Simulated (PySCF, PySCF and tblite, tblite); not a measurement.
# C₆H₉FO: telling isomers apart by computed NMR, part 2 of 4

PySCF and tblite. Atoms count from 0. Earlier steps stand in the parts before.

## (7) Averages, isomer A: properties at PBE0/pcSseg-1 in benzene

What the job is given:

```
{"job": {"study": "conf", "smiles": "FC[C@@]12CCC[C@@H]1O2", "search": {"seed": 4891, "n_embed": 90, "ff_keep": 18, "window": 2.5, "nmax": 6, "temps": [250, 298.15, 350], "t_ref": 298.15, "order": 0.001}, "level": {"nmr": {"xc": "PBE0", "basis": "pcSseg-1", "solvent": "benzene"}}, "kind": "conf"}, "charge": 0, "multiplicity": 1}
F      2.571361     0.349163    -0.931503
C      2.146222     0.335990     0.376308
C      0.657677     0.107124     0.435543
C     -0.286066     1.143471    -0.148740
C     -1.645293     0.427933    -0.160222
C     -1.327606    -1.066914    -0.327313
C      0.028261    -1.214158     0.327852
O      0.165843    -0.563373     1.564885
H      2.415300     1.305878     0.807882
H      2.683340    -0.467672     0.888812
H     -0.309422     2.058982     0.441201
H      0.050540     1.380895    -1.159395
H     -2.137614     0.582872     0.799531
H     -2.296693     0.799145    -0.948531
H     -2.083207    -1.698890     0.136961
H     -1.235482    -1.340470    -1.379614
H      0.595841    -2.127945     0.204654
```

The program printed:

```text
conformer  sym    E(xTB)   E(DFT)   G(298.15 K)  weight  dipole/D
    1     C1      0.000    0.000    0.000   0.6217    0.868
    2     C1      1.399    0.339    0.298   0.3762    3.199
    3     C1      1.794    3.511    3.368   0.0021    0.866

mean shielding (ppm) by class
class atoms           250 K   298.15 K      350 K
  0 F  0            434.052    433.936    433.843
  1 C  1             97.679     97.641      97.61
  2 C  2            124.292    124.235    124.181
  3 C  3            157.064    157.065    157.062
  4 C  4            164.599    164.574    164.533
  5 C  5            156.157    156.165    156.167
  6 C  6            128.877    128.938    128.976
  7 O  7            296.524    296.137    295.746
  8 H  8             26.574     26.583      26.59
  9 H  9             26.873     26.857     26.846
 10 H  10            29.739     29.728     29.719
 11 H  11            29.886     29.892     29.897
 12 H  12            30.075     30.075     30.075
 13 H  13            30.135     30.134     30.132
 14 H  14            29.693     29.694     29.695
 15 H  15            30.173     30.176     30.178
 16 H  16            28.668     28.675     28.679
```

The search (ETKDG and KDG, MMFF94s, GFN2-xTB) embedded 90 structures, kept 6 distinct ones after the force field and 4 after xTB; 3 were carried on (window 2.5 kcal/mol at the search's own energies). Energies: PBE0/pcSseg-1 in benzene with D3(BJ).

The conformers at 298 K:

```csv
no.,group,mirror pair,ΔE xTB,ΔE DFT,ΔG,weight (%),μ (D),F0–C1–C2–O7 (°),"A, B, C (GHz)"
1,C1,no,0.00,0.00,0.00,62.2,0.87,150,"3.72, 1.61, 1.46"
2,C1,no,1.40,0.34,0.30,37.6,3.20,-101,"4.24, 1.56, 1.33"
3,C1,no,1.79,3.51,3.37,0.2,0.87,153,"3.42, 1.71, 1.46"
```

Energies in kcal/mol. ΔG holds xTB vibrations and rotation, symmetry numbers and mirror pairs.

Weights (%) by temperature:

```csv
no.,250 K,298 K,350 K
1,64.6,62.2,60.1
2,35.3,37.6,39.4
3,0.1,0.2,0.5
```

How the weights hang on the way they are made:

```csv
scheme,1,2,3,mean μ (D)
DFT free energy,62,38,0,1.75
"DFT energy, symmetry counted",64,36,0,1.71
DFT energy alone,64,36,0,1.71
"xTB energy, symmetry counted",88,8,4,1.06
xTB free energy,86,9,5,1.07
lowest conformer only,100,0,0,0.87
equal weights,33,33,33,1.64
conformers found from three starts alone,100,0,0,0.87
```

Shifts against references run at the same level (¹³C TMS 187.3, ¹⁷O H2O 340.1, ¹⁹F CFCl3 172.7, ¹H TMS 31.70 ppm of shielding), by class of atoms, at 298 K:

```csv
atoms,environment,no. 1,no. 2,no. 3,average
C1,sp3 CH2 bonded to F,89.1,90.7,89.6,89.7
C2,epoxide ring carbon,62.3,64.4,68.8,63.1
C6,epoxide ring carbon,59.5,56.5,65.6,58.4
C5,sp3 CH2 in a ring,31.3,30.9,33.0,31.2
C3,sp3 CH2 in a ring,30.3,30.2,32.5,30.3
C4,sp3 CH2 in a ring,22.6,22.9,35.7,22.8
H8,hydrogen on an sp3 CH2 bonded to F,5.27,4.88,5.21,5.12
H9,hydrogen on an sp3 CH2 bonded to F,4.59,5.28,4.40,4.85
H16,hydrogen on an epoxide ring carbon,3.13,2.86,3.29,3.03
H14,hydrogen on an sp3 CH2 in a ring,2.02,2.00,1.76,2.01
H10,hydrogen on an sp3 CH2 in a ring,1.79,2.29,1.76,1.98
H11,hydrogen on an sp3 CH2 in a ring,1.92,1.64,2.04,1.81
H12,hydrogen on an sp3 CH2 in a ring,1.64,1.61,1.91,1.63
H13,hydrogen on an sp3 CH2 in a ring,1.57,1.57,2.37,1.57
H15,hydrogen on an sp3 CH2 in a ring,1.59,1.43,1.89,1.53
F0,fluorine on an sp3 carbon,-263.1,-258.2,-261.4,-261.3
O7,ether oxygen,38.9,52.1,95.9,44.0
```

Effective distances for nuclear Overhauser effects, ⟨r⁻⁶⟩^(−1/6) over all pairs of two classes (Å): H10···H11 1.77; H12···H13 1.77; H14···H15 1.77; H8···H9 1.80; H10···H12 2.38; H12···H14 2.38; H11···H13 2.43; H13···H15 2.43.

## (8) GFN2-xTB relaxation, isomer B, conformer 1

What the job is given:

```
{"job": {"xc": "GFN2-xTB", "basis": "xTB", "kind": "relax"}, "charge": 0, "multiplicity": 1}
F      2.477000    -0.918100     0.989700
C      1.624900     0.153200     0.835400
C      0.781800    -0.081700    -0.393200
C     -0.140500     1.136900    -0.707000
C     -1.472000     0.781400    -0.100500
O     -1.464400     0.304500     1.238700
C     -1.499600    -0.666700     0.188200
C     -0.182800    -1.268700    -0.204700
H      1.050200     0.237800     1.765200
H      2.247400     1.041300     0.740600
H      1.447800    -0.276700    -1.236800
H     -0.255800     1.240500    -1.781000
H      0.246500     2.069700    -0.285300
H     -2.328600     1.304700    -0.490500
H     -2.388000    -1.258100     0.047900
H      0.165400    -1.994700     0.543500
H     -0.316200    -1.793200    -1.160300
```

The program printed:

```text
step      E/eV     max force
  0    -713.53466    1.549
  1    -713.58155    0.771
  2    -713.59707    0.355
  3    -713.61825    0.293
  4    -713.62691    0.231
  5    -713.63145    0.178
  6    -713.63441    0.135
  7    -713.63702    0.134
  8    -713.63878    0.091
  9    -713.63994    0.073
 10    -713.64093    0.090
 11    -713.64203    0.098
 12    -713.64318    0.079
 13    -713.64418    0.087
 14    -713.64490    0.072
 15    -713.64544    0.056
 16    -713.64581    0.042
 17    -713.64605    0.038
 18    -713.64605    0.038
 19    -713.64616    0.032
 20    -713.64643    0.026
 21    -713.64652    0.029
 22    -713.64674    0.027
 23    -713.64685    0.021
 24    -713.64693    0.023
 25    -713.64700    0.024
 26    -713.64708    0.022
 27    -713.64715    0.020
 28    -713.64722    0.023
 29    -713.64730    0.020
 30    -713.64739    0.023
 31    -713.64749    0.022
 32    -713.64760    0.027
 33    -713.64774    0.026
 34    -713.64787    0.028
 35    -713.64799    0.025
 36    -713.64808    0.019
 37    -713.64816    0.020
 38    -713.64821    0.016
 39    -713.64824    0.011
 40    -713.64826    0.012
 41    -713.64829    0.013
 42    -713.64834    0.021
 43    -713.64840    0.023
 44    -713.64846    0.016
 45    -713.64849    0.009
 46    -713.64851    0.009
 47    -713.64852    0.007
 48    -713.64852    0.005
 49    -713.64853    0.005
 50    -713.64853    0.004
 51    -713.64853    0.003
```

Gain 0.114 eV; displacement 0.06 Å root mean square.

## (9) Shieldings, isomer B, conformer 1: PBE0/pcSseg-1 in benzene

What the job is given:

```
{"job": {"xc": "PBE0", "basis": "pcSseg-1", "solvent": "benzene", "kind": "nmr", "pop": false}, "charge": 0, "multiplicity": 1}
F      2.458656    -0.891989     1.056861
C      1.589113     0.153606     0.847509
C      0.778179    -0.087212    -0.424110
C     -0.121043     1.127199    -0.730969
C     -1.459861     0.770820    -0.119277
O     -1.398428     0.295593     1.196266
C     -1.490490    -0.660911     0.175778
C     -0.176411    -1.285475    -0.241050
H      0.941346     0.216566     1.726086
H      2.204915     1.055205     0.761703
H      1.482158    -0.274835    -1.238333
H     -0.248562     1.258468    -1.806144
H      0.286702     2.046798    -0.312387
H     -2.340219     1.344597    -0.380424
H     -2.397866    -1.251744     0.156520
H      0.206735    -1.983773     0.502151
H     -0.321922    -1.820881    -1.180090
```

The program printed:

```text
coarse grid: 14272 points
cycle   1  E = -408.4425827341  dE =  1.299e+00  |g| = 6.705e-01  |ddm| = 3.637e+00
cycle   2  E = -408.3640375287  dE =  7.855e-02  |g| = 9.719e-01  |ddm| = 1.237e+00
cycle   3  E = -408.5227513878  dE = -1.587e-01  |g| = 9.684e-02  |ddm| = 8.045e-01
cycle   4  E = -408.5242096104  dE = -1.458e-03  |g| = 4.654e-02  |ddm| = 9.819e-02
cycle   5  E = -408.5246173990  dE = -4.078e-04  |g| = 7.452e-03  |ddm| = 3.828e-02
cycle   6  E = -408.5246245785  dE = -7.180e-06  |g| = 3.507e-03  |ddm| = 6.726e-03
cycle   7  E = -408.5246269351  dE = -2.357e-06  |g| = 3.835e-04  |ddm| = 2.727e-03
final grid: 138408 points
cycle   8  E = -408.5902230718  dE = -4.790e-05  |g| = 1.164e-02  |ddm| = 3.464e-02
cycle   9  E = -408.5901906217  dE =  3.245e-05  |g| = 1.772e-02  |ddm| = 2.156e-02
cycle  10  E = -408.5902507535  dE = -6.013e-05  |g| = 1.486e-03  |ddm| = 1.318e-02
cycle  11  E = -408.5902511894  dE = -4.359e-07  |g| = 2.785e-04  |ddm| = 1.383e-03
cycle  12  E = -408.5902512019  dE = -1.247e-08  |g| = 1.224e-04  |ddm| = 3.425e-04
cycle  13  E = -408.5902512041  dE = -2.259e-09  |g| = 2.961e-05  |ddm| = 9.520e-05
cycle  14  E = -408.5902512042  dE = -1.299e-10  |g| = 5.750e-06  |ddm| = 2.707e-05
converged SCF energy = -408.5902512042

GIAO shielding tensors (ppm)
atom      isotropic    diamagn.    paramagn.     s11        s22        s33       span
  0 F      419.194     472.224     -53.030    382.672    406.588    468.321     85.649
  1 C       94.904     242.998    -148.094     56.901     80.143    147.669     90.768
  2 C      147.590     246.534     -98.944    128.349    149.849    164.573     36.224
  3 C      154.965     246.462     -91.498    134.727    157.435    172.732     38.005
  4 C      132.195     250.579    -118.384     88.124    123.509    184.953     96.830
  5 O      304.647     398.443     -93.796    150.229    363.715    399.997    249.768
  6 C      131.003     249.991    -118.988     85.947    122.532    184.531     98.585
  7 C      154.958     246.132     -91.174    140.015    152.000    172.858     32.843
  8 H       26.978      29.039      -2.061     21.250     28.098     31.585     10.335
  9 H       27.212      28.648      -1.437     22.001     28.863     30.773      8.772
 10 H       29.418      30.851      -1.433     25.894     26.526     35.833      9.938
 11 H       29.921      29.997      -0.076     24.923     27.291     37.549     12.626
 12 H       30.218      30.033       0.185     26.022     28.331     36.301     10.279
 13 H       28.527      30.013      -1.486     21.741     25.710     38.130     16.389
 14 H       28.404      29.977      -1.572     21.665     25.549     37.998     16.333
 15 H       29.446      29.595      -0.149     24.958     28.341     35.039     10.081
 16 H       30.071      30.007       0.064     25.387     27.273     37.554     12.167
```

Wall time 39 s (1 thread of Arm Neoverse N1, shared host); peak memory 0.99 GiB.

Key values: HOMO -7.66 eV, LUMO 1.54 eV; dipole 3.10 D.

## (10) The ensemble, isomer B: properties at PBE0/pcSseg-1 in benzene

What the job is given:

```
{"job": {"study": "conf", "smiles": "FC[C@@H]1C[C@@H]2O[C@@H]2C1", "search": {"seed": 4891, "n_embed": 90, "ff_keep": 18, "window": 2.5, "nmax": 6, "temps": [250, 298.15, 350], "t_ref": 298.15, "order": 0.001}, "level": {"nmr": {"xc": "PBE0", "basis": "pcSseg-1", "solvent": "benzene"}}, "kind": "conf"}, "charge": 0, "multiplicity": 1}
F      2.458656    -0.891989     1.056861
C      1.589113     0.153606     0.847509
C      0.778179    -0.087212    -0.424110
C     -0.121043     1.127199    -0.730969
C     -1.459861     0.770820    -0.119277
O     -1.398428     0.295593     1.196266
C     -1.490490    -0.660911     0.175778
C     -0.176411    -1.285475    -0.241050
H      0.941346     0.216566     1.726086
H      2.204915     1.055205     0.761703
H      1.482158    -0.274835    -1.238333
H     -0.248562     1.258468    -1.806144
H      0.286702     2.046798    -0.312387
H     -2.340219     1.344597    -0.380424
H     -2.397866    -1.251744     0.156520
H      0.206735    -1.983773     0.502151
H     -0.321922    -1.820881    -1.180090
```

The program printed:

```text
conformer  sym    E(xTB)   E(DFT)   G(298.15 K)  weight  dipole/D
    1     C1      0.000    0.000    0.000   1.0000    3.096

mean shielding (ppm) by class
class atoms           250 K   298.15 K      350 K
  0 F  0            419.194    419.194    419.194
  1 C  1             94.904     94.904     94.904
  2 C  2             147.59     147.59     147.59
  3 C  3,7          154.961    154.961    154.961
  4 C  4,6          131.599    131.599    131.599
  5 O  5            304.647    304.647    304.647
  6 H  8,9           27.095     27.095     27.095
  7 H  10            29.418     29.418     29.418
  8 H  11,16         29.996     29.996     29.996
  9 H  12,15         29.832     29.832     29.832
 10 H  13,14         28.465     28.465     28.465
```

The search (ETKDG and KDG, MMFF94s, GFN2-xTB) embedded 90 structures, kept 4 distinct ones after the force field and 2 after xTB; 1 was carried on (window 2.5 kcal/mol at the search's own energies). Energies: PBE0/pcSseg-1 in benzene with D3(BJ).

Conformer by conformer (298 K):

```csv
no.,group,mirror pair,ΔE xTB,ΔE DFT,ΔG,weight (%),μ (D),F0–C1–C2–C3 (°),"A, B, C (GHz)"
1,C1,yes,0.00,0.00,0.00,100.0,3.10,-176,"3.93, 1.56, 1.46"
```

Energies in kcal/mol. ΔG holds xTB vibrations and rotation, symmetry numbers and mirror pairs.

Shifts against references run at the same level (¹³C TMS 187.3, ¹⁷O H2O 340.1, ¹⁹F CFCl3 172.7, ¹H TMS 31.70 ppm of shielding), by class of atoms, at 298 K:

```csv
atoms,environment,average
C1,sp3 CH2 bonded to F,92.4
"C4, C6",epoxide ring carbon,55.7
C2,sp3 CH in a ring,39.7
"C3, C7",sp3 CH2 in a ring,32.4
"H8, H9",hydrogen on an sp3 CH2 bonded to F,4.61
"H13, H14",hydrogen on an epoxide ring carbon,3.24
H10,hydrogen on an sp3 CH in a ring,2.29
"H12, H15",hydrogen on an sp3 CH2 in a ring,1.87
"H11, H16",hydrogen on an sp3 CH2 in a ring,1.71
F0,fluorine on an sp3 carbon,-246.5
O5,ether oxygen,35.5
```

Effective distances for nuclear Overhauser effects, ⟨r⁻⁶⟩^(−1/6) over all pairs of two classes (Å): H11···H12 1.99; H10···H11 2.38; H8···H10 2.69; H8···H12 2.69; H10···H12 2.76; H11···H13 2.81; H12···H13 3.02; H8···H11 3.81.

## (11) GFN2-xTB relaxation, isomer C, conformer 1

What the job is given:

```
{"job": {"xc": "GFN2-xTB", "basis": "xTB", "kind": "relax"}, "charge": 0, "multiplicity": 1}
F      2.659300     1.319000     0.435100
C      2.046700     0.188500    -0.023600
C      0.622600     0.166400     0.471400
C     -0.106800    -1.155400     0.165100
C     -1.591800    -0.785500     0.050400
C     -1.581700     0.622400    -0.473900
O     -0.672700     0.893100    -1.554400
C     -0.226100     1.210900    -0.218800
H      2.618600    -0.667300     0.389500
H      2.122300     0.174400    -1.101100
H      0.581400     0.371800     1.543800
H      0.240500    -1.588500    -0.775300
H      0.059600    -1.910200     0.963200
H     -2.072400    -0.812800     1.021600
H     -2.124700    -1.453800    -0.628700
H     -2.481500     1.202400    -0.352200
H     -0.100300     2.236800     0.077900
```

The program printed:

```text
step      E/eV     max force
  0    -713.44944    2.258
  1    -713.55250    1.031
  2    -713.57436    0.385
  3    -713.59321    0.338
  4    -713.60415    0.231
  5    -713.60823    0.173
  6    -713.61106    0.163
  7    -713.61375    0.131
  8    -713.61586    0.116
  9    -713.61732    0.108
 10    -713.61831    0.085
 11    -713.61908    0.082
 12    -713.61972    0.064
 13    -713.62026    0.057
 14    -713.62071    0.055
 15    -713.62108    0.048
 16    -713.62135    0.043
 17    -713.62152    0.032
 18    -713.62152    0.032
 19    -713.62160    0.028
 20    -713.62182    0.024
 21    -713.62188    0.024
 22    -713.62204    0.021
 23    -713.62212    0.022
 24    -713.62219    0.021
 25    -713.62226    0.024
 26    -713.62234    0.022
 27    -713.62242    0.020
 28    -713.62249    0.021
 29    -713.62256    0.021
 30    -713.62262    0.023
 31    -713.62267    0.021
 32    -713.62272    0.019
 33    -713.62276    0.017
 34    -713.62280    0.016
 35    -713.62284    0.015
 36    -713.62286    0.012
 37    -713.62288    0.010
 38    -713.62290    0.008
 39    -713.62291    0.009
 40    -713.62292    0.011
 41    -713.62294    0.015
 42    -713.62297    0.018
 43    -713.62301    0.016
 44    -713.62305    0.014
 45    -713.62307    0.010
 46    -713.62309    0.011
 47    -713.62311    0.014
 48    -713.62314    0.014
 49    -713.62316    0.008
 50    -713.62317    0.008
 51    -713.62319    0.009
 52    -713.62320    0.011
 53    -713.62321    0.008
 54    -713.62322    0.005
 55    -713.62322    0.004
```

The energy fell by 0.174 eV, and the atoms moved 0.06 Å (root mean square).

**GFN2-xTB relaxation, isomer C, conformer 2**

What the job is given:

```
{"job": {"xc": "GFN2-xTB", "basis": "xTB", "kind": "relax"}, "charge": 0, "multiplicity": 1}
F      2.892700    -0.301200    -0.431500
C      1.920600     0.665000    -0.326600
C      0.716300     0.057100     0.362200
C      0.038000    -1.033900    -0.501100
C     -1.444400    -1.006000    -0.078800
C     -1.696000     0.415100     0.319300
O     -1.170100     1.431700    -0.552700
C     -0.377000     1.072700     0.596300
H      1.705900     1.037300    -1.317300
H      2.337300     1.480800     0.279000
H      0.998300    -0.376900     1.320000
H      0.120500    -0.809900    -1.559600
H      0.484400    -2.024200    -0.322200
H     -1.613700    -1.668300     0.765200
H     -2.097300    -1.305900    -0.906700
H     -2.566400     0.615400     0.933100
H     -0.256100     1.763300     1.411400
```

The program printed:

```text
step      E/eV     max force
  0    -713.44925    2.242
  1    -713.54511    0.964
  2    -713.56763    0.408
  3    -713.59121    0.326
  4    -713.60032    0.231
  5    -713.60464    0.163
  6    -713.60758    0.150
  7    -713.61016    0.115
  8    -713.61187    0.108
  9    -713.61313    0.098
 10    -713.61412    0.085
 11    -713.61495    0.079
 12    -713.61564    0.063
 13    -713.61624    0.056
 14    -713.61672    0.045
 15    -713.61707    0.043
 16    -713.61727    0.035
 17    -713.61727    0.035
 18    -713.61735    0.021
 19    -713.61750    0.023
 20    -713.61756    0.024
 21    -713.61771    0.020
 22    -713.61779    0.018
 23    -713.61786    0.021
 24    -713.61792    0.019
 25    -713.61799    0.017
 26    -713.61804    0.019
 27    -713.61808    0.018
 28    -713.61813    0.018
 29    -713.61818    0.020
 30    -713.61823    0.019
 31    -713.61827    0.015
 32    -713.61830    0.013
 33    -713.61833    0.012
 34    -713.61835    0.010
 35    -713.61837    0.008
 36    -713.61837    0.007
 37    -713.61838    0.005
 38    -713.61839    0.005
 39    -713.61839    0.005
 40    -713.61839    0.005
 41    -713.61840    0.005
 42    -713.61840    0.006
 43    -713.61840    0.006
 44    -713.61841    0.004
 45    -713.61841    0.005
 46    -713.61841    0.005
 47    -713.61842    0.007
 48    -713.61842    0.005
 49    -713.61843    0.006
 50    -713.61843    0.006
 51    -713.61844    0.008
 52    -713.61844    0.009
 53    -713.61845    0.007
 54    -713.61846    0.005
 55    -713.61846    0.004
 56    -713.61846    0.007
 57    -713.61847    0.009
 58    -713.61848    0.007
 59    -713.61848    0.005
 60    -713.61848    0.004
 61    -713.61849    0.004
 62    -713.61849    0.004
 63    -713.61849    0.004
 64    -713.61849    0.004
```

Relaxing gained 0.169 eV and moved the atoms by 0.05 Å on average (rms).

## (12) GFN2-xTB relaxation, isomer C, conformer 3

What the job is given:

```
{"job": {"xc": "GFN2-xTB", "basis": "xTB", "kind": "relax"}, "charge": 0, "multiplicity": 1}
F      2.551900    -1.270200    -0.081700
C      1.772600    -0.259900    -0.602400
C      0.786400     0.172900     0.470400
C     -0.277100    -0.903200     0.764300
C     -1.466800    -0.607900    -0.142700
C     -1.419700     0.878700    -0.325600
O     -0.508600     1.357700    -1.324900
C     -0.039100     1.362100     0.036400
H      1.298400    -0.644000    -1.497900
H      2.440900     0.555200    -0.868100
H      1.319300     0.404100     1.388300
H      0.093700    -1.935000     0.652900
H     -0.610400    -0.798400     1.824400
H     -2.402800    -0.933900     0.298800
H     -1.353400    -1.102000    -1.113600
H     -2.295900     1.446200    -0.049800
H      0.103600     2.289600     0.561300
```

The program printed:

```text
step      E/eV     max force
  0    -713.35915    2.073
  1    -713.45763    0.935
  2    -713.48047    0.454
  3    -713.50646    0.383
  4    -713.51913    0.277
  5    -713.52516    0.175
  6    -713.52872    0.181
  7    -713.53200    0.157
  8    -713.53460    0.138
  9    -713.53682    0.118
 10    -713.53874    0.099
 11    -713.54068    0.107
 12    -713.54246    0.092
 13    -713.54380    0.088
 14    -713.54474    0.075
 15    -713.54555    0.070
 16    -713.54640    0.084
 17    -713.54722    0.091
 18    -713.54789    0.088
 19    -713.54838    0.070
 20    -713.54877    0.051
 21    -713.54909    0.046
 22    -713.54937    0.044
 23    -713.54962    0.037
 24    -713.54962    0.037
 25    -713.54975    0.031
 26    -713.54997    0.030
 27    -713.55005    0.031
 28    -713.55026    0.039
 29    -713.55042    0.052
 30    -713.55064    0.053
 31    -713.55083    0.037
 32    -713.55100    0.035
 33    -713.55115    0.039
 34    -713.55130    0.037
 35    -713.55146    0.033
 36    -713.55158    0.026
 37    -713.55170    0.030
 38    -713.55183    0.033
 39    -713.55198    0.033
 40    -713.55214    0.031
 41    -713.55229    0.035
 42    -713.55248    0.041
 43    -713.55275    0.048
 44    -713.55307    0.050
 45    -713.55336    0.046
 46    -713.55362    0.037
 47    -713.55389    0.041
 48    -713.55414    0.039
 49    -713.55432    0.025
 50    -713.55441    0.024
 51    -713.55447    0.021
 52    -713.55453    0.020
 53    -713.55461    0.021
 54    -713.55468    0.020
 55    -713.55474    0.019
 56    -713.55479    0.015
 57    -713.55484    0.015
 58    -713.55490    0.016
 59    -713.55495    0.016
 60    -713.55500    0.018
 61    -713.55506    0.017
 62    -713.55511    0.013
 63    -713.55515    0.011
 64    -713.55518    0.009
 65    -713.55520    0.010
 66    -713.55521    0.008
 67    -713.55522    0.006
 68    -713.55522    0.004
```

The energy fell by 0.196 eV, and the atoms moved 0.13 Å (root mean square).

(Continued in part 3 of 4.)
